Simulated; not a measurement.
Debugging vertical spin-state energies of SeSi (charge +1) (the Python package of the program (0.2.0)).

Contents of `sesi.xyz`:
```text
2

Si    0.00000    0.00000    0.00000
Se    0.00000    0.00000    2.33000
```

`spin.py`:
```python
import dft as az

BASIS_SET = "def2-SVPD"
XC = "CAM-B3LYP"
CHARGE = 1

molecule = az.Crystal.molecule_from_extxyz("sesi.xyz")

job = molecule.calculation()
job = job.basis(gaussian=BASIS_SET)
job = job.functional(XC)
job = job.charge(CHARGE)
found = {}
for unpaired in [1, 3]:
    rep = job.spin("collinear", total=unpaired).run(nproc=4).report
    s = unpaired / 2
    found[unpaired] = rep["free_energy_ev"]
    print(f"2S+1 = {unpaired + 1}: E = {found[unpaired]:.5f} eV, <S^2> = {abs(rep['mean_field']['state']['spin_squared']):.3f} (pure state {s * (s + 1):.2f})")
lowest = min(found, key=found.get)
for unpaired, e in found.items():
    print(f"multiplicity {unpaired + 1}: {(e - found[lowest]):.3f} eV above the lowest")
```

`python spin.py` gives:
```text
Traceback (most recent call last):
  File "spin.py", line 15, in <module>
    rep = job.spin("collinear", total=unpaired).run(nproc=4).report
          ~~~~~~~~~~~~~~~~~~~~~~~~~~~~~~~~~~~~~~~~~^^^^^^^^^
TypeError: Calculation.run() got an unexpected keyword argument 'nproc'
```

Find the fault and give the corrected script.

The fault: run() has no such keyword. Mended:

```diff
--- before
+++ after
@@ -14,3 +14,3 @@
 for unpaired in [1, 3]:
-    rep = job.spin("collinear", total=unpaired).run(nproc=4).report
+    rep = job.spin("collinear", total=unpaired).run().report
     s = unpaired / 2
```

The mended script runs so:

```console
$ python spin.py
2S+1 = 2: E = -73210.39336 eV, <S^2> = 0.757 (pure state 0.75)
2S+1 = 4: E = -73207.99690 eV, <S^2> = 3.761 (pure state 3.75)
multiplicity 2: 0.000 eV above the lowest
multiplicity 4: 2.396 eV above the lowest
```

Caveats:
- Total energies depend on the basis set; only differences at equal settings carry meaning.
- The geometry is a force-field or estimated start, not a minimum of this method, and the basis set is short of its limit. All parts are taken at fixed geometry, without zero-point energy.
- Run time: 24 s on 1 thread of Arm Neoverse V1, with other jobs on the host, peak memory 0.25 GiB.
